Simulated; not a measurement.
# Ta2P3Au: from a guess to a relaxed structure

Where does this trial cell of Ta2P3Au go when cell and atoms are let free?

Method: DFT PBE, scalar-relativistic, plane waves, PAW.

1 further run of the same task is left out (set aside as unsound or not needed). Runs told in other sessions of the task aren't counted.

## 1. The starting structure

Symmetry: P6/mmm, No. 191, hexagonal system. Conventional cell: a = 4.694 Å, b = 4.694 Å, c = 7.059 Å, α = 90.00°, β = 90.00°, γ = 120.00°. Around Ta (site symmetry 6mm) lie 1 Au at 2.11 Å. P (site symmetry mmm) has 4 P at 2.35 Å and 2 Au at 2.35 Å in its first shell of neighbours. Au (site symmetry 6/mmm) is surrounded by 2 Ta at 2.11 Å and 6 P at 2.35 Å.

As a file:

```cif
data_structure
_symmetry_space_group_name_H-M 'P 1'
_symmetry_Int_Tables_number 1
_cell_length_a 4.6943
_cell_length_b 4.6943
_cell_length_c 7.0588
_cell_angle_alpha 90.000
_cell_angle_beta 90.000
_cell_angle_gamma 120.000
_cell_volume 134.71
loop_
_atom_site_label
_atom_site_type_symbol
_atom_site_fract_x
_atom_site_fract_y
_atom_site_fract_z
_atom_site_occupancy
Ta1 Ta 0.00000 0.00000 0.70073 1
Ta2 Ta 0.00000 0.00000 0.29927 1
P1 P 0.50000 0.00000 0.00000 1
P2 P 0.00000 0.50000 0.00000 1
P3 P 0.50000 0.50000 0.00000 1
Au1 Au 0.00000 0.00000 0.00000 1
```

Recipe of the guess: random cell by space group and Wyckoff sites (P6/mmm, No. 191). Its size is a rough estimate.

## 2. Probe: one point on a coarse mesh

File input.yaml:

```yaml
crystal:
  lattice:
    - [4.69431161, 0.0, 0.0]
    - [-2.3471558, 4.06539311, 0.0]
    - [0.0, 0.0, 7.05877526]
  atoms:
    - { symbol: Ta, position: [0.0, 0.0, 0.70072516] }
    - { symbol: Ta, position: [0.0, 0.0, 0.29927484] }
    - { symbol: P, position: [0.5, 0.0, 0.0] }
    - { symbol: P, position: [0.0, 0.5, 0.0] }
    - { symbol: P, position: [0.5, 0.5, 0.0] }
    - { symbol: Au, position: [0.0, 0.0, 0.0] }
basis:
  ecutwfc: 420
kpoints:
  mp_grid: { grid: [6, 6, 4] }
hamiltonian:
  xc: pbe
scf:
  occupations: { method: gaussian, width: 0.1 }
  lower_state_search: "off"
output:
  forces: true
  stress: true
  eigenvalues: true
```

Launch:

```console
$ dft run input.yaml --threads 1 --pin off --max-ram 2560MiB --backend cpu --events-out ev --progress --plain --runs-dir out
```

Log, shortened:

```text
Warning: RAYON_NUM_THREADS=1 ignored (pool sized by the plan → 1); use --threads N
[...]
Pseudopotentials: kind: paw
Pseudopotential: Ta, paw, valence charge 13, recommended cutoff 420 eV (normal), Ta.paw
Pseudopotential: P, paw, valence charge 5, recommended cutoff 420 eV (normal), P.paw
Pseudopotential: Au, paw, valence charge 19, recommended cutoff 420 eV (normal), Au.paw
Functional definition: PBE
[...]
Crystal: 6 atoms, lattice volume = 134.711 Å³
Basis set: ecut = 420 eV, 2621 PW (Γ), exchange–correlation on 64×64×96 points (8 copies of the dense FFT grid, shifted against one another)
Bands: 36, of which v1, the nominal top of the filled ones, is band 30 counted from 1 (29 counted from 0)
Symmetry: 24 space group operations
[...]
SCF converged after 8 iterations
Free energy (F): -35260.396175 eV
[...]
E sigma→0 (E₀):  -35260.374928 eV
Entropy (-TS):   -0.042494 eV (-7.082 meV/atom)
Fermi energy:    10.772990 eV
[...]
--- Forces (eV/Å), atoms counted from 1 ---
  atom   1  Ta     0.00000000     0.00000000   -14.94200715
  atom   2  Ta     0.00000000     0.00000000    14.94200715
  atom   3  P      0.00000000     0.00000000     0.00000000
  atom   4  P      0.00000000     0.00000000     0.00000000
  atom   5  P      0.00000000     0.00000000     0.00000000
  atom   6  Au     0.00000000    -0.00000000     0.00000000
[...]
--- Stress (GPa, compression-positive) ---
       30.086232       0.000000       0.000000
        0.000000      30.086232       0.000000
        0.000000       0.000000      58.741748
  P = ⅓ Tr σ = 39.6381 GPa (396.381 kbar)
--- Band table (eV; the first three rows and the last of 21) ---
[...]
```

Run time: 12 s. Hardware: 1 thread of Arm Neoverse N1, shared host; peak memory 0.41 GiB.

Read-out: pressure 39.6 GPa, largest force 14.94 eV/Å, gap on this mesh none (metal). A cheap, loose relaxation comes first.

## 3. Rough relaxation on the coarse mesh

Edit input.yaml of step 2 so:

```diff
@@ -25 +25,6 @@
   eigenvalues: true
+relax:
+  adjacent_minimum: "off"
+  f_tol: 0.04
+  max_steps: 70
+  cell: { stress_tol: 0.4 }
```

Launch:

```console
$ dft run input.yaml --threads 1 --pin off --max-ram 2560MiB --backend cpu --events-out ev --progress --plain --runs-dir out
```

Log:

```text
Warning: RAYON_NUM_THREADS=1 ignored (pool sized by the plan → 1); use --threads N
Engine: dft, aarch64-unknown-linux-gnu
[... 5 set-up lines as earlier in the session ...]
  parameter kappa = 0.804
  parameter beta = 0.06672455060314922
  exchange = pbe_x(kappa = kappa, mu = beta*pi^2/3)
  correlation = pbe_c(beta = beta)
Crystal: 6 atoms, lattice volume = 134.711 Å³
Basis set: ecut = 420 eV, 2621 PW (Γ), exchange–correlation on 64×64×96 points (8 copies of the dense FFT grid, shifted against one another)
Bands: 36, of which v1, the nominal top of the filled ones, is band 30 counted from 1 (29 counted from 0)
[... 1 set-up line as earlier in the session ...]
Space group: P6/mmm (ITA 191), of the structure as read, at distance tolerance 5.1e-5 Å
k-points: 21 of 144
Non-local potential: Ta, projectors of the file, l = 0: 3, l = 1: 2, l = 2: 2, l = 3: 1
Non-local potential: P, projectors of the file, l = 0: 2, l = 1: 2, l = 2: 2
Non-local potential: Au, projectors of the file, l = 0: 3, l = 1: 2, l = 2: 2, l = 3: 1
PAW form: soft (Blöchl's): semilocal exchange-correlation on the pseudo side does not see the compensation charge
PAW one-centre angular grid: Ta, 590 points (default); XC on 64 Gauss nodes
PAW one-centre angular grid: P, 110 points (default); XC on 64 Gauss nodes
PAW one-centre angular grid: Au, 590 points (default); XC on 64 Gauss nodes
Initial density: superposition of atomic densities (neutral atoms: chi_scale 0, normalization atom), corrected by the library's trained network
Initial wavefunctions: pseudopotential atomic-orbital guess
Functional: x = pbe(κ = 0.804, μ = 0.2195149727645171), c = pbe(β = 0.06672455060314922)
SCF iter   1: F=—  HF=-35260.671796 eV  |F-HF|=—  |Δ(HF+E_count)|=         —  Δρ=2.12e-2  dr2=1.68e0  ethr=1.77e-3  ⟨swp⟩=7.8  Hψ=3657  notcnv=0
preconditioner: auto → LDOS  [metal: Δε(μ)=0.035 eV  Ē_g=7.468 eV  σ=0.100 eV  W_gap=0.19  n_scr=34 (ndim 8)  ℏωp=19.2 eV  f_vac=0.039  D(μ)=4.92/eV (n_scr^D=34)  β→1.0]
SCF iter   2: F=—  HF=-35260.429113 eV  |F-HF|=—  |Δ(HF+E_count)|=   2.43e-1  Δρ=1.40e-2  dr2=2.18e-1  ethr=1.77e-3  ⟨swp⟩=3.0  Hψ=1367  notcnv=0  defer=8
SCF iter   3: F=—  HF=-35260.401160 eV  |F-HF|=—  |Δ(HF+E_count)|=   2.80e-2  Δρ=3.59e-3  dr2=3.37e-2  ethr=3.63e-4  ⟨swp⟩=2.2  Hψ=1213  notcnv=0  defer=8
SCF iter   4: F=—  HF=-35260.396052 eV  |F-HF|=—  |Δ(HF+E_count)|=   5.11e-3  Δρ=9.20e-4  dr2=2.34e-3  ethr=5.61e-5  ⟨swp⟩=1.7  Hψ=895  notcnv=0  defer=8
SCF iter   5: F=—  HF=-35260.396076 eV  |F-HF|=—  |Δ(HF+E_count)|=   2.47e-5  Δρ=1.79e-4  dr2=3.84e-5  ethr=3.89e-6  ⟨swp⟩=2.1  Hψ=1061  notcnv=0  defer=8
SCF iter   6: F=—  HF=-35260.396174 eV  |F-HF|=—  |Δ(HF+E_count)|=   9.73e-5  Δρ=7.56e-5  dr2=6.44e-6  ethr=6.40e-8  ⟨swp⟩=2.1  Hψ=1307  notcnv=0  defer=8
SCF iter   7: F=—  HF=-35260.396175 eV  |F-HF|=—  |Δ(HF+E_count)|=   9.27e-7  Δρ=2.03e-5  dr2=6.34e-7  ethr=1.07e-8  ⟨swp⟩=2.0  Hψ=1319  notcnv=0  defer=8
SCF iter   8: F=-35260.396175 eV  HF=-35260.396175 eV  |F-HF|=1.40e-8  |Δ(HF+E_count)|=   1.92e-7  Δρ=5.45e-6  dr2=3.09e-8  ethr=1.67e-10  ⟨swp⟩=8.9  Hψ=3525  notcnv=0
SCF 1 converged in 8 iterations: F = -35260.396175 eV  dr2 = 3.09e-8
relax step   1: F+E_penalty+E_count = -35260.39617480 eV  Δ(F+E_penalty+E_count) = +0.000e0 eV  max|allowed force component| = 1.494e1 eV/Å  Δτ_max = 0.0000 Å  P = +39.638 GPa  Ω = 134.711 Å³  (8 SCF iters, dr2 threshold 1.00e-7 eV, accepted)
Crystal: 6 atoms, lattice volume = 141.956 Å³
Basis set: ecut = 420 eV, 2755 PW (Γ), exchange–correlation on 64×64×96 points (8 copies of the dense FFT grid, shifted against one another)
Initial density: handed on by an earlier stage of this run
Initial wavefunctions: those handed on with the density
SCF iter   1: F=—  HF=-35266.240237 eV  |F-HF|=—  |Δ(HF+E_count)|=         —  Δρ=2.39e-2  dr2=2.01e0  ethr=3.10e-3  ⟨swp⟩=9.4  Hψ=3200  notcnv=0
preconditioner: auto → LDOS  [metal: Δε(μ)=0.035 eV  Ē_g=6.502 eV  σ=0.100 eV  W_gap=0.20  n_scr=34 (ndim 8)  ℏωp=18.7 eV  f_vac=0.018  D(μ)=4.79/eV (n_scr^D=34)  β→1.0]
SCF iter   2: F=—  HF=-35265.845311 eV  |F-HF|=—  |Δ(HF+E_count)|=   3.95e-1  Δρ=1.17e-2  dr2=2.39e-1  ethr=3.10e-3  ⟨swp⟩=2.9  Hψ=1284  notcnv=0  defer=5
SCF iter   3: F=—  HF=-35265.870434 eV  |F-HF|=—  |Δ(HF+E_count)|=   2.51e-2  Δρ=3.57e-3  dr2=2.68e-2  ethr=3.98e-4  ⟨swp⟩=2.2  Hψ=1337  notcnv=0  defer=5
SCF iter   4: F=—  HF=-35265.867621 eV  |F-HF|=—  |Δ(HF+E_count)|=   2.81e-3  Δρ=1.41e-3  dr2=1.82e-3  ethr=4.47e-5  ⟨swp⟩=2.0  Hψ=1263  notcnv=0  defer=5
SCF iter   5: F=—  HF=-35265.867922 eV  |F-HF|=—  |Δ(HF+E_count)|=   3.01e-4  Δρ=3.30e-4  dr2=1.02e-4  ethr=3.03e-6  ⟨swp⟩=2.0  Hψ=1259  notcnv=0  defer=5
SCF iter   6: F=—  HF=-35265.867948 eV  |F-HF|=—  |Δ(HF+E_count)|=   2.57e-5  Δρ=6.92e-5  dr2=5.23e-6  ethr=1.71e-7  ⟨swp⟩=2.5  Hψ=1395  notcnv=0  defer=4
SCF iter   7: F=-35265.867948 eV  HF=-35265.867949 eV  |F-HF|=1.28e-7  |Δ(HF+E_count)|=   1.01e-6  Δρ=1.91e-5  dr2=4.61e-7  ethr=1.00e-9  ⟨swp⟩=9.3  Hψ=3755  notcnv=0
the search or the solves at the SCF's close seem to have found levels that the self-consistency loop had missed (the run counts 1). By its estimate they hold under 1e-12 electrons; where the run keeps them, the occupations were computed again with them
SCF 2 converged in 7 iterations: F = -35265.867948 eV  dr2 = 4.61e-7
relax step   2: F+E_penalty+E_count = -35265.86794841 eV  Δ(F+E_penalty+E_count) = -5.472e0 eV  max|allowed force component| = 6.751e0 eV/Å  Δτ_max = 0.1992 Å  P = +19.543 GPa  Ω = 141.956 Å³  energy of the carried Pulay correction = -2.152e-3 eV  (7 SCF iters, dr2 threshold 6.00e-7 eV, accepted)
Crystal: 6 atoms, lattice volume = 146.976 Å³
Basis set: ecut = 420 eV, 2885 PW (Γ), exchange–correlation on 64×64×96 points (8 copies of the dense FFT grid, shifted against one another)
SCF iter   1: F=—  HF=-35268.439290 eV  |F-HF|=—  |Δ(HF+E_count)|=         —  Δρ=3.66e-2  dr2=7.57e0  ethr=3.10e-3  ⟨swp⟩=9.1  Hψ=3302  notcnv=0
preconditioner: auto → LDOS  [metal: Δε(μ)=0.057 eV  Ē_g=6.357 eV  σ=0.100 eV  W_gap=0.31  n_scr=34 (ndim 8)  ℏωp=18.4 eV  f_vac=0.022  D(μ)=8.37/eV (n_scr^D=96)  β→1.0]
SCF iter   2: F=—  HF=-35267.704409 eV  |F-HF|=—  |Δ(HF+E_count)|=   7.35e-1  Δρ=1.38e-2  dr2=3.46e-1  ethr=3.10e-3  ⟨swp⟩=3.3  Hψ=1282  notcnv=0  defer=17
SCF iter   3: F=—  HF=-35267.673516 eV  |F-HF|=—  |Δ(HF+E_count)|=   3.09e-2  Δρ=4.08e-3  dr2=4.73e-2  ethr=5.77e-4  ⟨swp⟩=2.7  Hψ=1303  notcnv=0  defer=16
SCF iter   4: F=—  HF=-35267.658869 eV  |F-HF|=—  |Δ(HF+E_count)|=   1.46e-2  Δρ=1.54e-3  dr2=6.63e-3  ethr=7.88e-5  ⟨swp⟩=2.9  Hψ=1384  notcnv=0  defer=8
SCF iter   5: F=—  HF=-35267.658714 eV  |F-HF|=—  |Δ(HF+E_count)|=   1.54e-4  Δρ=7.71e-4  dr2=1.24e-3  ethr=1.11e-5  ⟨swp⟩=2.0  Hψ=1051  notcnv=0  defer=8
SCF iter   6: F=—  HF=-35267.658459 eV  |F-HF|=—  |Δ(HF+E_count)|=   2.55e-4  Δρ=2.72e-4  dr2=1.22e-4  ethr=2.06e-6  ⟨swp⟩=2.0  Hψ=1281  notcnv=0  defer=8
SCF iter   7: F=—  HF=-35267.658351 eV  |F-HF|=—  |Δ(HF+E_count)|=   1.08e-4  Δρ=1.17e-4  dr2=8.98e-6  ethr=2.03e-7  ⟨swp⟩=2.0  Hψ=1074  notcnv=0  defer=8
SCF iter   8: F=-35267.658353 eV  HF=-35267.658353 eV  |F-HF|=8.18e-8  |Δ(HF+E_count)|=   2.46e-6  Δρ=2.50e-5  dr2=4.27e-7  ethr=1.00e-9  ⟨swp⟩=11.0  Hψ=4324  notcnv=0
the search or the solves at the SCF's close seem to have found levels that the self-consistency loop had missed (the run counts 1). By its estimate they hold under 1e-12 electrons; where the run keeps them, the occupations were computed again with them
SCF 3 converged in 8 iterations: F = -35267.658353 eV  dr2 = 4.27e-7
relax step   3: F+E_penalty+E_count = -35267.65835336 eV  Δ(F+E_penalty+E_count) = -1.790e0 eV  max|allowed force component| = 2.698e0 eV/Å  Δτ_max = 0.1944 Å  P = +15.937 GPa  Ω = 146.976 Å³  energy of the carried Pulay correction = -3.578e-3 eV  (8 SCF iters, dr2 threshold 6.00e-7 eV, accepted)
[... 14 lines left out ...]
relax step   4: F+E_penalty+E_count = -35268.64476769 eV  Δ(F+E_penalty+E_count) = -9.864e-1 eV  max|allowed force component| = 1.796e0 eV/Å  Δτ_max = 0.0549 Å  P = +4.163 GPa  Ω = 163.679 Å³  energy of the carried Pulay correction = -7.981e-3 eV  (10 SCF iters, dr2 threshold 6.00e-7 eV, accepted)
[... 13 lines left out ...]
relax step   5: F+E_penalty+E_count = -35268.85874495 eV  Δ(F+E_penalty+E_count) = -2.140e-1 eV  max|allowed force component| = 1.607e-1 eV/Å  Δτ_max = 0.0543 Å  P = +0.260 GPa  Ω = 174.668 Å³  energy of the carried Pulay correction = -1.062e-2 eV  (8 SCF iters, dr2 threshold 6.00e-7 eV, accepted)
[... 11 lines left out ...]
relax step   6: F+E_penalty+E_count = -35268.86876515 eV  Δ(F+E_penalty+E_count) = -1.002e-2 eV  max|allowed force component| = 7.972e-2 eV/Å  Δτ_max = 0.0046 Å  P = +0.036 GPa  Ω = 175.481 Å³  energy of the carried Pulay correction = -1.081e-2 eV  (6 SCF iters, dr2 threshold 6.00e-7 eV, accepted)
[... 10 lines left out ...]
relax step   7: F+E_penalty+E_count = -35268.87052040 eV  Δ(F+E_penalty+E_count) = -1.755e-3 eV  max|allowed force component| = 4.616e-4 eV/Å  Δτ_max = 0.0036 Å  P = +0.005 GPa  Ω = 175.674 Å³  energy of the carried Pulay correction = -1.085e-2 eV  (6 SCF iters, dr2 threshold 4.36e-7 eV, accepted)
Basis set: ecut = 420 eV, 3427 PW (Γ), exchange–correlation on 72×72×108 points (8 copies of the dense FFT grid, shifted against one another)
Initial wavefunctions: pseudopotential atomic-orbital guess (no wavefunctions were taken with the density)
iter 1 solved again at ethr=5.96e-7 eV; its pass at ethr=3.10e-3 eV (dr2=3.58e-4 eV) is discarded
SCF iter   1: F=—  HF=-35268.855979 eV  |F-HF|=—  |Δ(HF+E_count)|=         —  Δρ=1.50e-3  dr2=4.95e-4  ethr=5.96e-7  ⟨swp⟩=4.0  Hψ=5429  notcnv=0
preconditioner: auto → LDOS  [metal: Δε(μ)=0.055 eV  Ē_g=5.682 eV  σ=0.100 eV  W_gap=0.30  n_scr=34 (ndim 8)  ℏωp=16.8 eV  f_vac=0.101  D(μ)=8.33/eV (n_scr^D=84)  β→1.0]
SCF iter   2: F=—  HF=-35268.900312 eV  |F-HF|=—  |Δ(HF+E_count)|=   4.43e-2  Δρ=2.28e-4  dr2=2.57e-4  ethr=5.96e-7  ⟨swp⟩=3.0  Hψ=1258  notcnv=0
SCF iter   3: F=—  HF=-35268.900223 eV  |F-HF|=—  |Δ(HF+E_count)|=   8.92e-5  Δρ=8.87e-5  dr2=2.24e-5  ethr=4.28e-7  ⟨swp⟩=2.0  Hψ=856  notcnv=0
SCF iter   4: F=—  HF=-35268.900273 eV  |F-HF|=—  |Δ(HF+E_count)|=   5.07e-5  Δρ=4.53e-5  dr2=8.25e-6  ethr=3.74e-8  ⟨swp⟩=2.0  Hψ=871  notcnv=0
SCF iter   5: F=—  HF=-35268.900296 eV  |F-HF|=—  |Δ(HF+E_count)|=   2.23e-5  Δρ=1.35e-5  dr2=8.77e-7  ethr=1.38e-8  ⟨swp⟩=2.0  Hψ=952  notcnv=0
SCF iter   6: F=—  HF=-35268.900479 eV  |F-HF|=—  |Δ(HF+E_count)|=   1.84e-4  Δρ=6.75e-6  dr2=1.55e-7  ethr=1.46e-9  ⟨swp⟩=2.0  Hψ=1219  notcnv=0
SCF iter   7: F=—  HF=-35268.900479 eV  |F-HF|=—  |Δ(HF+E_count)|=   3.41e-8  Δρ=1.35e-6  dr2=1.07e-8  ethr=2.59e-10  ⟨swp⟩=2.1  Hψ=1265  notcnv=0
SCF iter   8: F=-35268.900479 eV  HF=-35268.900479 eV  |F-HF|=3.64e-11  |Δ(HF+E_count)|=   1.57e-9  Δρ=3.89e-7  dr2=4.12e-10  ethr=6.40e-12  ⟨swp⟩=6.8  Hψ=3167  notcnv=0
SCF 8 converged in 8 iterations: F = -35268.900479 eV  dr2 = 4.12e-10
relax step   8: F+E_penalty+E_count = -35268.90047901 eV  Δ(F+E_penalty+E_count) = -2.996e-2 eV  max|allowed force component| = 4.354e-3 eV/Å  Δτ_max = 0.0000 Å  P = +0.228 GPa  Ω = 175.674 Å³  stress off target by 2.71e-1 GPa  SCF on the basis re-selected at this cell (its energy is not comparable with the rows above)  (8 SCF iters)
basis re-selected at this cell: Δ(F+E_penalty+E_count) = -2.996e-2 eV, ΔP = +0.223 GPa vs the last step (what re-selecting the basis moved, of the pressure what is left beyond the Pulay correction that the steps carried, after the strain that the cell walked since its last selection, with what the two solves' SCF thresholds leave and, on support functions, any second-order correction that the steps lacked; it is no measure of the basis error at this ecutwfc). The dense FFT grid was sized anew with the basis: this SCF ran on 36×36×54 points, the steps before it on 32×32×48, so part of this shift can come from that change (see relax.cell in the input reference). This SCF's stress stands 2.71e-1 GPa from its target on what of the cell is left free (relax.cell.stress_tol is 4.00e-1 GPa) and its largest allowed force component is 4.35e-3 eV/Å (relax.f_tol is 4.00e-2 eV/Å): within both
SCF converged after 8 iterations
Free energy (F): -35268.900479 eV
Harris-Foulkes:  -35268.900479 eV  (|F-HF|=3.64e-11)
Internal energy: -35268.859017 eV  (E = F + TS)
E sigma→0 (E₀):  -35268.879748 eV
Entropy (-TS):   -0.041462 eV (-6.910 meV/atom)
Fermi energy:    7.044844 eV
--- Per-component energies (eV) ---
  E_band       = -998.001375
  E_kinetic    = 1536.827259
  E_local      = -7084.309190  (includes V_loc(G=0)·N_el)
  E_nonlocal   = 205.758074
  E_hartree    = 2902.212953
  E_xc         = -839.690562
  E_vxc        = -852.841300  (∫ρ·V_xc dr)
  E_paw        = -28206.730679  (= ΣΔE_a)
  E_vpaw       = -607.865057  (= ΣTr[D̂ρ^β])
  E_aug_tail   = 0.001730  (compensation charges beyond the density's cutoff)
  E_ewald      = -3782.928602
  E_smearing   = -0.041462  (= −TS)
  E_closure    = 0.000000  (closes the sum)
  Σ components = -35268.900479   (vs F -35268.900479, Δ=0.00e0)
--- Forces (eV/Å), atoms counted from 1 ---
  atom   1  Ta     0.00000000     0.00000000    -0.00435367
  atom   2  Ta     0.00000000     0.00000000     0.00435367
  atom   3  P      0.00000000     0.00000000     0.00000000
  atom   4  P      0.00000000     0.00000000     0.00000000
  atom   5  P     -0.00000000     0.00000000     0.00000000
  atom   6  Au     0.00000000    -0.00000000     0.00000000
  max |Σ_I F_I| component: 4.21e-30 eV/Å
--- Stress (GPa, compression-positive) ---
        0.270757      -0.000000       0.000000
       -0.000000       0.270757       0.000000
        0.000000       0.000000       0.142583
  P = ⅓ Tr σ = 0.2280 GPa (2.280 kbar)
--- Band table (eV; the first three rows and the last of 21) ---
  k-point 0: bands = ["-99.8678", "-61.3037", "-60.8850", "-51.3111", "-51.3111", "-51.2875", "-28.8732", "-27.9788", "-27.9788", "-27.5599", "-27.5599", "-25.9626", "-6.7340", "-2.1594", "-2.1594", "0.5806", "0.6002", "1.4126", "1.4126", "1.8813", "1.8813", "2.4759", "3.1558", "3.1558", "4.1154", "4.8107", "5.8131", "5.8131", "6.8612", "6.8612", "7.0019", "7.0019", "8.5147", "8.5848", "9.2218", "9.2218"]
  k-point 1: bands = ["-99.8678", "-61.3038", "-60.8849", "-51.3111", "-51.3111", "-51.2876", "-28.8688", "-27.9789", "-27.9789", "-27.5598", "-27.5598", "-25.9693", "-6.7310", "-2.1591", "-2.1591", "0.5807", "0.8346", "1.3796", "1.3796", "1.9004", "1.9004", "2.2856", "3.1562", "3.1562", "4.3032", "5.1233", "5.8908", "5.8908", "6.4945", "6.4945", "6.7978", "7.5629", "7.5629", "7.9501", "8.9962", "8.9962"]
  k-point 2: bands = ["-99.8678", "-61.3040", "-60.8847", "-51.3111", "-51.3111", "-51.2876", "-28.8645", "-27.9790", "-27.9790", "-27.5597", "-27.5597", "-25.9761", "-6.7280", "-2.1588", "-2.1588", "0.5809", "1.1470", "1.3492", "1.3492", "1.9170", "1.9170", "2.0583", "3.1566", "3.1566", "4.6060", "5.5334", "5.7282", "5.9713", "5.9713", "6.3433", "6.3433", "7.2515", "8.0710", "8.0710", "8.6085", "8.6085"]
  k-point 20: bands = ["-99.8678", "-61.3039", "-60.8847", "-51.3112", "-51.3112", "-51.2876", "-28.8644", "-27.9794", "-27.9794", "-27.5600", "-27.5600", "-25.9760", "-4.7999", "-4.7999", "-3.1467", "0.4648", "0.4648", "1.0717", "1.0717", "1.1723", "2.7572", "3.9964", "4.8543", "4.8543", "5.0809", "5.0809", "5.8008", "5.8008", "6.2026", "7.3125", "7.3125", "7.6192", "8.5129", "8.5129", "8.6644", "9.0278"]
--- Relaxed structure (7 steps of the walk, 7 accepted, 1 SCFs on fresh bases) ---
  F+E_penalty+E_count = -35268.90047901 eV   max|allowed force component| = 4.354e-3 eV/Å   (the final SCF, on the basis selected at the relaxed cell)
  cell:  # Å, volume = 175.6735 Å³
    - [5.18951890887111, -3.1912775431448493e-9, 0.0]
    - [-2.5947594516718278, 4.494255210097721, 0.0]
    - [0.0, 0.0, 7.532194851928241]
  atoms:
    - { symbol: Ta, position: [3.360852006072422e-35, 1.4870099742625438e-34, 0.6462243228959743] }
    - { symbol: Ta, position: [1.5843356666858717e-35, 1.1317067060067936e-34, 0.3537756771040256] }
    - { symbol: P, position: [0.49999999999999994, 0.0, 0.0] }
    - { symbol: P, position: [0.0, 0.49999999999999994, 0.0] }
    - { symbol: P, position: [0.5, 0.49999999999999994, 0.0] }
    - { symbol: Au, position: [4.721733184093391e-37, -2.6976729616912393e-35, 0.0] }
```

Wall time 1.8 min (1 thread of Arm Neoverse N1, shared host); peak memory 0.47 GiB.

Step by step:

```
step  energy from step 1 (eV/cell)  largest force component (eV/Å)  pressure (GPa)  volume (Å³)
   1                        0.0000                         14.9420           39.64       134.71
   2                       -5.4718                          6.7506           19.54       141.96
   3                       -7.2622                          2.6980           15.94       146.98
   4                       -8.2486                          1.7958            4.16       163.68
   5                       -8.4626                          0.1607            0.26       174.67
   6                       -8.4726                          0.0797            0.04       175.48
   7                       -8.4743                          0.0005            0.00       175.67
   8                       -8.5043                          0.0044            0.23       175.67
```

Step 1 is the start. Step 8 repeats the geometry before it on a plane-wave basis chosen anew for that cell, so its energy need not be comparable with the rows above.

|  | before | after | change |
| --- | --- | --- | --- |
| a (Å) | 4.694 | 5.190 | +10.5 % |
| b (Å) | 4.694 | 5.190 | +10.5 % |
| c (Å) | 7.059 | 7.532 | +6.7 % |
| volume (Å³/atom) | 22.45 | 29.28 | +30.4 % |
| shortest distance (Å) | 2.113 | 2.203 | +4.3 % |
| space group (0.01 Å) | P6/mmm | P6/mmm | same |

The run keeps the 24 symmetry operations of the start, so it could not have lowered the symmetry.

(Part 1 of 2 ends here.)
